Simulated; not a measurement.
# A Sr vacancy in perovskite SrTiO3, 39 atoms, charge −2

Aim: the barrier for an atom's jump, from a relaxed start and a climbing-image band; single points by other levels frame it (PBEsol and HSE06).

Method: density functional theory, PAW datasets, plane waves.

**1. Starting point**

39 atoms (7 Sr, 8 Ti, 24 O); a = 7.783 Å, b = 7.783 Å, c = 7.783 Å, α = 90.00°, β = 90.00°, γ = 90.00°. All atoms were shaken off their sites by about 0.02 Å along each axis; atoms next to an added one may be pushed further to make room. Defect site 1: (0.500, 0.500, 0.500).

Steps to follow: (2) PBEsol relaxation at the single k point (¼, ¼, ¼), on 1 × NVIDIA GB300 Max-Q with 8 threads of Arm Neoverse-V2; (3) HSE06 single point at the single k point (¼, ¼, ¼), on 1 × NVIDIA GB300 Max-Q with 8 threads of Arm Neoverse-V2; (4) PBEsol band at the single k point (¼, ¼, ¼), on 1 × NVIDIA GB300 Max-Q with 8 threads of Arm Neoverse-V2; (5) HSE06 single point at the single k point (¼, ¼, ¼), on 1 × NVIDIA GB300 Max-Q with 8 threads of Arm Neoverse-V2.

**2. Relaxing the atoms with PBEsol**

in.yaml reads:

```yaml
crystal:
  lattice:
    - [7.782821, 0.000000, 0.000000]
    - [0.000000, 7.782821, 0.000000]
    - [0.000000, 0.000000, 7.782821]
  atoms:
    - { symbol: Sr, position: [0.003694, 0.993550, 0.003808] }
    - { symbol: Sr, position: [0.994632, 0.999868, 0.506141] }
    - { symbol: Sr, position: [0.997198, 0.500778, 0.997456] }
    - { symbol: Sr, position: [0.997233, 0.499739, 0.507314] }
    - { symbol: Sr, position: [0.504446, 0.006182, 0.003557] }
    - { symbol: Sr, position: [0.495757, 0.999833, 0.499432] }
    - { symbol: Sr, position: [0.499366, 0.501637, 0.001234] }
    - { symbol: Ti, position: [0.250868, 0.252290, 0.251583] }
    - { symbol: Ti, position: [0.248802, 0.253269, 0.747489] }
    - { symbol: Ti, position: [0.251894, 0.746421, 0.250261] }
    - { symbol: Ti, position: [0.244062, 0.745747, 0.752894] }
    - { symbol: Ti, position: [0.751665, 0.250049, 0.244093] }
    - { symbol: Ti, position: [0.747128, 0.253862, 0.754536] }
    - { symbol: Ti, position: [0.748853, 0.752413, 0.252252] }
    - { symbol: Ti, position: [0.748839, 0.743775, 0.750394] }
    - { symbol: O, position: [0.252821, 0.247542, 0.000382] }
    - { symbol: O, position: [0.248481, 0.252452, 0.500348] }
    - { symbol: O, position: [0.252518, 0.748971, 0.000670] }
    - { symbol: O, position: [0.250345, 0.749156, 0.503004] }
    - { symbol: O, position: [0.746813, 0.255711, 0.999695] }
    - { symbol: O, position: [0.749052, 0.248981, 0.499522] }
    - { symbol: O, position: [0.750687, 0.748364, 0.000353] }
    - { symbol: O, position: [0.747476, 0.750341, 0.501587] }
    - { symbol: O, position: [0.004104, 0.246400, 0.248983] }
    - { symbol: O, position: [0.001517, 0.255299, 0.752255] }
    - { symbol: O, position: [0.003402, 0.752403, 0.250400] }
    - { symbol: O, position: [0.007957, 0.748892, 0.750680] }
    - { symbol: O, position: [0.496966, 0.251068, 0.250791] }
    - { symbol: O, position: [0.498791, 0.248735, 0.750826] }
    - { symbol: O, position: [0.496591, 0.746768, 0.245824] }
    - { symbol: O, position: [0.499501, 0.754795, 0.753413] }
    - { symbol: O, position: [0.248950, 0.000068, 0.246147] }
    - { symbol: O, position: [0.251153, 0.000315, 0.750982] }
    - { symbol: O, position: [0.251981, 0.500224, 0.248549] }
    - { symbol: O, position: [0.247282, 0.499326, 0.747586] }
    - { symbol: O, position: [0.749343, 0.996967, 0.250346] }
    - { symbol: O, position: [0.752466, 0.000683, 0.749414] }
    - { symbol: O, position: [0.751175, 0.499687, 0.245134] }
    - { symbol: O, position: [0.750721, 0.493861, 0.751430] }
  symmetry: { detect: false }
kpoints:
  mp_grid: { grid: [1, 1, 1], shift: [0.25, 0.25, 0.25] }
hamiltonian:
  xc: pbesol
total_charge: -2
scf:
  occupations: { method: fermi_dirac, width: 0.01 }
relax:
  f_tol: 0.03
  max_steps: 80
  escape_saddle: false
  adjacent_minimum: "off"
output:
  forces: true
  eigenvalues: true
  populations: true
  charged_corrections: { epsilon: 300 }
```

Started as:

```bash
$ dft run in.yaml --threads 8 --pin off --max-ram 118750MiB --runs-dir r --events-out ev --progress --plain --backend cuda --devices 0,
```

From the report of the run (the log itself wasn't saved):

```csv
item,value
plane waves,9171
k points,1
bands,195
electrons,312
SCF iterations of the last step,9
free energy (eV),-57739.0722
E at zero smearing (eV),-57739.0722
Fermi energy (eV),10.341
largest force (eV/Å),0.033 on atom 11
monopole term (eV),0.035
```

Wall time 14 s (1 × NVIDIA GB300 Max-Q with 8 threads of Arm Neoverse-V2, shared host); peak host memory 1.7 GiB.

Step by step:

| accepted step | energy change (eV) | largest force component (eV/Å) | SCF cycles |
| --- | --- | --- | --- |
| 1 | 0.000 | 2.342 | 9 |
| 2 | -0.695 | 1.049 | 7 |
| 3 | -0.939 | 0.473 | 7 |
| 4 | -0.973 | 0.257 | 5 |
| 5 | -0.983 | 0.180 | 6 |
| 6 | -0.994 | 0.093 | 6 |
| 7 | -1.000 | 0.080 | 6 |
| 8 | -1.006 | 0.086 | 6 |
| 9 | -1.026 | 0.060 | 7 |
| 10 | -1.034 | 0.048 | 9 |
| 11 | -1.044 | 0.145 | 9 |
| 12 | -1.048 | 0.118 | 6 |
| 13 | -1.065 | 0.030 | 6 |
| 14 | -1.065 | 0.030 | 5 |
| 15 | -1.070 | 0.030 | 9 |
| 16 | -1.084 | 0.121 | 10 |
| 17 | -1.094 | 0.030 | 9 |
| 18 | -1.096 | 0.063 | 9 |
| 19 | -1.102 | 0.026 | 9 |

Largest shifts, less the median shift:

| atom | shift (Å) | dx | dy | dz |
| --- | --- | --- | --- | --- |
| O19 | 0.240 | -0.106 | 0.213 | 0.028 |
| O20 | 0.228 | 0.187 | -0.116 | 0.059 |
| O39 | 0.225 | -0.028 | 0.088 | 0.206 |
| O29 | 0.225 | 0.042 | -0.095 | 0.200 |
| O34 | 0.225 | -0.181 | 0.032 | 0.129 |
| O23 | 0.222 | 0.217 | -0.021 | 0.043 |
| O33 | 0.211 | -0.084 | 0.040 | 0.189 |
| O16 | 0.209 | -0.103 | 0.175 | 0.050 |

Distances from the vacant site:

```csv
atom,before (Å),after (Å),own shift (Å)
O30,2.757,2.670,0.119
O35,2.753,2.678,0.100
O21,2.752,2.685,0.088
O28,2.742,2.797,0.185
O34,2.749,2.818,0.220
O17,2.747,2.827,0.210
O23,2.740,2.863,0.209
O39,2.764,2.868,0.199
```

Top filled level 8.892 eV, lowest empty level 11.791 eV: 2.90 eV apart at the single k point (¼, ¼, ¼). This point lies off Γ, so the spacing can exceed the gap by much.

**3. Single point with HSE06**

in.yaml reads:

```yaml
crystal:
  lattice:
    - [7.782821, 0.000000, 0.000000]
    - [0.000000, 7.782821, 0.000000]
    - [0.000000, 0.000000, 7.782821]
  atoms:
    - { symbol: Sr, position: [0.995737, 0.996258, 0.996510] }
    - { symbol: Sr, position: [0.993245, 0.998624, 0.496342] }
    - { symbol: Sr, position: [0.998650, 0.495993, 0.994301] }
    - { symbol: Sr, position: [0.994011, 0.494429, 0.495556] }
    - { symbol: Sr, position: [0.496034, 0.993622, 0.998977] }
    - { symbol: Sr, position: [0.494449, 0.993894, 0.495472] }
    - { symbol: Sr, position: [0.495093, 0.494809, 0.994450] }
    - { symbol: Ti, position: [0.246405, 0.246162, 0.246663] }
    - { symbol: Ti, position: [0.247304, 0.245408, 0.741399] }
    - { symbol: Ti, position: [0.245426, 0.740673, 0.248043] }
    - { symbol: Ti, position: [0.247202, 0.740447, 0.742426] }
    - { symbol: Ti, position: [0.740604, 0.247465, 0.246216] }
    - { symbol: Ti, position: [0.741862, 0.247253, 0.741245] }
    - { symbol: Ti, position: [0.740560, 0.741759, 0.247932] }
    - { symbol: Ti, position: [0.742147, 0.742095, 0.742690] }
    - { symbol: O, position: [0.238092, 0.268093, 0.003674] }
    - { symbol: O, position: [0.259344, 0.227954, 0.502932] }
    - { symbol: O, position: [0.267148, 0.737385, 0.003967] }
    - { symbol: O, position: [0.235165, 0.774698, 0.503427] }
    - { symbol: O, position: [0.769368, 0.238956, 0.004111] }
    - { symbol: O, position: [0.747366, 0.259475, 0.503348] }
    - { symbol: O, position: [0.741304, 0.767639, 0.004402] }
    - { symbol: O, position: [0.773805, 0.745724, 0.503938] }
    - { symbol: O, position: [0.002989, 0.235640, 0.266382] }
    - { symbol: O, position: [0.003260, 0.267583, 0.740138] }
    - { symbol: O, position: [0.003561, 0.772203, 0.239814] }
    - { symbol: O, position: [0.003716, 0.740953, 0.768218] }
    - { symbol: O, position: [0.502246, 0.262244, 0.230442] }
    - { symbol: O, position: [0.502685, 0.234705, 0.773333] }
    - { symbol: O, position: [0.502669, 0.744895, 0.259726] }
    - { symbol: O, position: [0.503341, 0.774303, 0.746593] }
    - { symbol: O, position: [0.268519, 0.003155, 0.237112] }
    - { symbol: O, position: [0.238813, 0.003586, 0.772139] }
    - { symbol: O, position: [0.227207, 0.502425, 0.262019] }
    - { symbol: O, position: [0.259586, 0.502692, 0.746240] }
    - { symbol: O, position: [0.736825, 0.003355, 0.268035] }
    - { symbol: O, position: [0.767908, 0.003724, 0.741942] }
    - { symbol: O, position: [0.775264, 0.502850, 0.235911] }
    - { symbol: O, position: [0.745619, 0.503293, 0.774699] }
  symmetry: { detect: false }
kpoints:
  mp_grid: { grid: [1, 1, 1], shift: [0.25, 0.25, 0.25] }
hamiltonian:
  xc: hse06
total_charge: -2
scf:
  occupations: { method: fermi_dirac, width: 0.01 }
output:
  forces: true
  eigenvalues: true
  populations: true
  charged_corrections: { epsilon: 300 }
  eigenstates: { kpoints: [[0.25, 0.25, 0.25]], e_range: [-6.0, 6.0], localisation: true }
```

Started as:

```bash
$ dft run in.yaml --threads 8 --pin off --max-ram 118750MiB --runs-dir r --events-out ev --progress --plain --backend cuda --devices 0,
```

The log of this run was not kept. Its report gave:

```csv
item,value
plane waves,9171
k points,1
bands,195
electrons,312
SCF iterations,21
outer exchange loops,2
free energy (eV),-58476.1535
E at zero smearing (eV),-58476.1535
Fermi energy (eV),10.221
largest force (eV/Å),0.132 on atom 16
monopole term (eV),0.035
```

Wall time 9.6 s (1 × NVIDIA GB300 Max-Q with 8 threads of Arm Neoverse-V2, shared host); peak host memory 2.4 GiB.

At the single k point (¼, ¼, ¼) the filled levels end at 7.976 eV and the empty ones begin at 12.467 eV, a spacing of 4.49 eV. This point lies off Γ, so the spacing can exceed the gap by much.

The states next to the gap (eigenstates.tsv), from the top filled level:

```
level (eV)  spin  filling  atoms sharing it  main element  its share  largest atom
     -0.08  both     2.00              24.8             O       0.97             –
     -0.04  both     2.00              24.5             O       0.97             –
      0.00  both     2.00              24.0             O       0.97             –
      4.49  both     0.00              13.3            Ti       0.74   Ti15 (0.14)
      4.52  both     0.00              12.8            Ti       0.75    Ti8 (0.14)
      4.54  both     0.00              10.8            Ti       0.75   Ti15 (0.18)
      4.58  both     0.00              10.3            Ti       0.76    Ti8 (0.19)
      4.58  both     0.00              10.7            Ti       0.76    Ti8 (0.18)
```

On these atoms HSE06 leaves forces up to 0.13 eV/Å (on O16), as they were relaxed at another level of theory (and may have been on other k points).

**4. The band**

in.yaml: that of step 3 with these lines changed.

```diff
@@ -49,3 +49,3 @@
 hamiltonian:
-  xc: hse06
+  xc: pbesol
 total_charge: -2
@@ -53,7 +53,46 @@
   occupations: { method: fermi_dirac, width: 0.01 }
-output:
-  forces: true
-  eigenvalues: true
-  populations: true
-  charged_corrections: { epsilon: 300 }
-  eigenstates: { kpoints: [[0.25, 0.25, 0.25]], e_range: [-6.0, 6.0], localisation: true }
+neb:
+  images: 5
+  f_tol: 0.06
+  max_iterations: 90
+  relax_end_points: true
+  final_atoms:
+    - { symbol: Sr, position: [0.995737, 0.996258, 0.996510] }
+    - { symbol: Sr, position: [0.993245, 0.998624, 0.496342] }
+    - { symbol: Sr, position: [0.998650, 0.495993, 0.994301] }
+    - { symbol: Sr, position: [0.994011, 0.494429, 0.495556] }
+    - { symbol: Sr, position: [0.496034, 0.993622, 0.998977] }
+    - { symbol: Sr, position: [0.500000, 0.500000, 0.500000] }
+    - { symbol: Sr, position: [0.495093, 0.494809, 0.994450] }
+    - { symbol: Ti, position: [0.246405, 0.246162, 0.246663] }
+    - { symbol: Ti, position: [0.247304, 0.245408, 0.741399] }
+    - { symbol: Ti, position: [0.245426, 0.740673, 0.248043] }
+    - { symbol: Ti, position: [0.247202, 0.740447, 0.742426] }
+    - { symbol: Ti, position: [0.740604, 0.247465, 0.246216] }
+    - { symbol: Ti, position: [0.741862, 0.247253, 0.741245] }
+    - { symbol: Ti, position: [0.740560, 0.741759, 0.247932] }
+    - { symbol: Ti, position: [0.742147, 0.742095, 0.742690] }
+    - { symbol: O, position: [0.238092, 0.268093, 0.003674] }
+    - { symbol: O, position: [0.259344, 0.227954, 0.502932] }
+    - { symbol: O, position: [0.267148, 0.737385, 0.003967] }
+    - { symbol: O, position: [0.235165, 0.774698, 0.503427] }
+    - { symbol: O, position: [0.769368, 0.238956, 0.004111] }
+    - { symbol: O, position: [0.747366, 0.259475, 0.503348] }
+    - { symbol: O, position: [0.741304, 0.767639, 0.004402] }
+    - { symbol: O, position: [0.773805, 0.745724, 0.503938] }
+    - { symbol: O, position: [0.002989, 0.235640, 0.266382] }
+    - { symbol: O, position: [0.003260, 0.267583, 0.740138] }
+    - { symbol: O, position: [0.003561, 0.772203, 0.239814] }
+    - { symbol: O, position: [0.003716, 0.740953, 0.768218] }
+    - { symbol: O, position: [0.502246, 0.262244, 0.230442] }
+    - { symbol: O, position: [0.502685, 0.234705, 0.773333] }
+    - { symbol: O, position: [0.502669, 0.744895, 0.259726] }
+    - { symbol: O, position: [0.503341, 0.774303, 0.746593] }
+    - { symbol: O, position: [0.268519, 0.003155, 0.237112] }
+    - { symbol: O, position: [0.238813, 0.003586, 0.772139] }
+    - { symbol: O, position: [0.227207, 0.502425, 0.262019] }
+    - { symbol: O, position: [0.259586, 0.502692, 0.746240] }
+    - { symbol: O, position: [0.736825, 0.003355, 0.268035] }
+    - { symbol: O, position: [0.767908, 0.003724, 0.741942] }
+    - { symbol: O, position: [0.775264, 0.502850, 0.235911] }
+    - { symbol: O, position: [0.745619, 0.503293, 0.774699] }
```

Started as:

```bash
$ dft run in.yaml --threads 8 --pin off --max-ram 118750MiB --runs-dir r --events-out ev --progress --plain --backend cuda --devices 0,
```

Only the run's report was kept, not its log:

```csv
item,value
plane waves,9171
k points,1
bands,195
electrons,312
SCF iterations of the last step,6
free energy (eV),-57735.0883
E at zero smearing (eV),-57735.0883
Fermi energy (eV),10.199
largest force (eV/Å),0.017 on atom 9
```

Run time: 39 s. Hardware: 1 × NVIDIA GB300 Max-Q with 8 threads of Arm Neoverse-V2, shared host; peak host memory 2 GiB.

Images of the final band:

```csv
image,path (Å),energy (eV),Sr6: x,y,z (Å)
0,0.00,0.000,3.851,7.738,3.857
1,0.81,0.365,3.866,7.279,3.856
2,1.63,2.224,3.871,6.564,3.801
3,2.44,3.985,3.828,5.777,3.807
4,3.21,2.387,3.817,5.034,3.851
5,3.98,0.479,3.834,4.348,3.864
6,4.75,0.000,3.853,3.847,3.859
```

At the highest image the nearest atoms to Sr6 are O30 at 2.23 Å, O19 at 2.26 Å, O31 at 2.29 Å, O23 at 2.29 Å, Ti10 at 2.87 Å.

The barrier read from these images is 3.98 eV, at the single k point (¼, ¼, ¼) in a cell of 39 atoms; the order of the top was left open.

**5. HSE06 on the same atoms**

in.yaml reads:

```yaml
crystal:
  lattice:
    - [7.782821, 0.000000, 0.000000]
    - [0.000000, 7.782821, 0.000000]
    - [0.000000, 0.000000, 7.782821]
  atoms:
    - { symbol: Sr, position: [0.998938, 0.017831, 0.991540] }
    - { symbol: Sr, position: [0.988221, 0.003150, 0.496353] }
    - { symbol: Sr, position: [0.001481, 0.471867, 0.996343] }
    - { symbol: Sr, position: [0.001863, 0.489139, 0.497980] }
    - { symbol: Sr, position: [0.499051, 0.997456, 0.998440] }
    - { symbol: Sr, position: [0.491798, 0.742209, 0.489114] }
    - { symbol: Sr, position: [0.492687, 0.489058, 0.990666] }
    - { symbol: Ti, position: [0.255192, 0.238474, 0.252911] }
    - { symbol: Ti, position: [0.254594, 0.242015, 0.736290] }
    - { symbol: Ti, position: [0.226546, 0.747617, 0.232159] }
    - { symbol: Ti, position: [0.229082, 0.744044, 0.754589] }
    - { symbol: Ti, position: [0.734662, 0.239602, 0.255049] }
    - { symbol: Ti, position: [0.739466, 0.241530, 0.738163] }
    - { symbol: Ti, position: [0.755717, 0.744397, 0.225817] }
    - { symbol: Ti, position: [0.754852, 0.738880, 0.756943] }
    - { symbol: O, position: [0.250226, 0.258558, 0.005767] }
    - { symbol: O, position: [0.240555, 0.244328, 0.501721] }
    - { symbol: O, position: [0.243334, 0.745254, 0.000893] }
    - { symbol: O, position: [0.203240, 0.760971, 0.508177] }
    - { symbol: O, position: [0.754316, 0.233612, 0.008358] }
    - { symbol: O, position: [0.764019, 0.272826, 0.503853] }
    - { symbol: O, position: [0.769100, 0.788528, 0.000044] }
    - { symbol: O, position: [0.785455, 0.734850, 0.512496] }
    - { symbol: O, position: [0.004680, 0.228291, 0.252325] }
    - { symbol: O, position: [0.005604, 0.262678, 0.754580] }
    - { symbol: O, position: [0.998941, 0.795010, 0.239603] }
    - { symbol: O, position: [0.000081, 0.734708, 0.778538] }
    - { symbol: O, position: [0.500631, 0.281109, 0.241982] }
    - { symbol: O, position: [0.501993, 0.240456, 0.767138] }
    - { symbol: O, position: [0.509994, 0.730201, 0.203451] }
    - { symbol: O, position: [0.509488, 0.759676, 0.781665] }
    - { symbol: O, position: [0.279191, 0.998426, 0.245611] }
    - { symbol: O, position: [0.237862, 0.999621, 0.766510] }
    - { symbol: O, position: [0.221651, 0.510746, 0.256761] }
    - { symbol: O, position: [0.260901, 0.504344, 0.748107] }
    - { symbol: O, position: [0.724742, 0.002057, 0.276777] }
    - { symbol: O, position: [0.772402, 0.004754, 0.740906] }
    - { symbol: O, position: [0.785801, 0.509461, 0.230894] }
    - { symbol: O, position: [0.748946, 0.501742, 0.784511] }
  symmetry: { detect: false }
kpoints:
  mp_grid: { grid: [1, 1, 1], shift: [0.25, 0.25, 0.25] }
hamiltonian:
  xc: hse06
total_charge: -2
scf:
  occupations: { method: fermi_dirac, width: 0.01 }
output:
  forces: true
  eigenvalues: true
  populations: true
  charged_corrections: { epsilon: 300 }
  eigenstates: { kpoints: [[0.25, 0.25, 0.25]], e_range: [-6.0, 6.0], localisation: true }
```

Started as:

```bash
$ dft run in.yaml --threads 8 --pin off --max-ram 118750MiB --runs-dir r --events-out ev --progress --plain --backend cuda --devices 0,
```

Only the run's report was kept, not its log:

```csv
item,value
plane waves,9171
k points,1
bands,195
electrons,312
SCF iterations,23
outer exchange loops,3
free energy (eV),-58471.8422
E at zero smearing (eV),-58471.8422
Fermi energy (eV),10.064
largest force (eV/Å),0.245 on atom 38
monopole term (eV),0.035
```

Wall time 9.8 s (1 × NVIDIA GB300 Max-Q with 8 threads of Arm Neoverse-V2, shared host); peak host memory 2.4 GiB.

Spacing of the frontier levels at the single k point (¼, ¼, ¼): 4.02 eV (8.052 to 12.077 eV). This point lies off Γ, so the spacing can exceed the gap by much.

The states next to the gap (eigenstates.tsv), from the top filled level:

```
level (eV)  spin  filling  atoms sharing it  main element  its share  largest atom
     -0.38  both     2.00              13.5             O       0.94    O30 (0.13)
     -0.28  both     2.00              21.1             O       0.96             –
     -0.20  both     2.00              19.9             O       0.96             –
     -0.18  both     2.00              20.6             O       0.96             –
     -0.14  both     2.00              20.5             O       0.96             –
      0.00  both     2.00              10.6             O       0.97    O24 (0.13)
      4.02  both     0.00               7.9            Ti       0.69   Ti10 (0.21)
      4.40  both     0.00               9.7            Ti       0.75   Ti11 (0.19)
```

**6. Outcome**

```
                   level         time  top filled to lowest empty (eV)
      PBEsol, relaxation   14 s (GPU)                             2.90
                   HSE06  9.6 s (GPU)                             4.49
HSE06, at the band's top  9.8 s (GPU)                             4.02
```

| quantity | value |
| --- | --- |
| relaxation | 19 recorded steps, 1.10 eV gained |
| largest shift | 0.24 Å (O19) |
| barrier forwards, backwards | 3.98, 3.98 eV |
| jump | Sr by 3.89 Å |
| band iterations | 23 |
| top less start by HSE06 | 4.31 eV |

The relaxation lowers the energy by 1.10 eV; the largest shift is 0.24 Å (O19). Part of this undoes the random shake of the start. The PBEsol barrier is 3.98 eV forwards and 3.98 eV back, about 154 times kT at 300 K, without charge corrections. The cell's size and k points aren't converged for it. The program's check left the order of the top open. On the same two geometries HSE06 gives 4.31 eV. At the same k points, PBEsol gives a spacing 1.59 eV smaller than the 4.49 eV of HSE06. In a defect cell this spacing can involve defect levels, so it need not be the gap.
